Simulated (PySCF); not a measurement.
# CBrF3: the cost of one run

Computed with PySCF 2.14.0 and routines of our own; the level stands in each step. Atoms count from 0.

## (1) The system as given

5 atoms, charge 0, multiplicity 1; geometry from: GFN2-xTB.

## (2) Relaxing the molecule at PBE0-D3(BJ)/def2-SVP

What the job is given:

```
{"job": {"xc": "PBE0", "basis": "def2-SVP", "d3": "d3bj", "grid": 1, "maxiter": 30, "shake": 0.01, "kind": "geom"}, "charge": 0, "multiplicity": 1}
F     -0.561530    -0.633340    -1.070470
C     -0.120240     0.000580    -0.006800
F     -0.621190    -0.584860     1.062310
F     -0.483790     1.262970    -0.026490
Br     1.820320    -0.079320     0.003560
```

The run is started by

```bash
> OMP_NUM_THREADS=1 python heavy_run.py task.json out
```

The driver reads the jobs from task.json and runs them one after another.

Q: Estimate the wall time and peak memory of this first job on 1 thread of Arm Neoverse V1, shared host.

About 12 s, with a peak of 0.36 GiB.
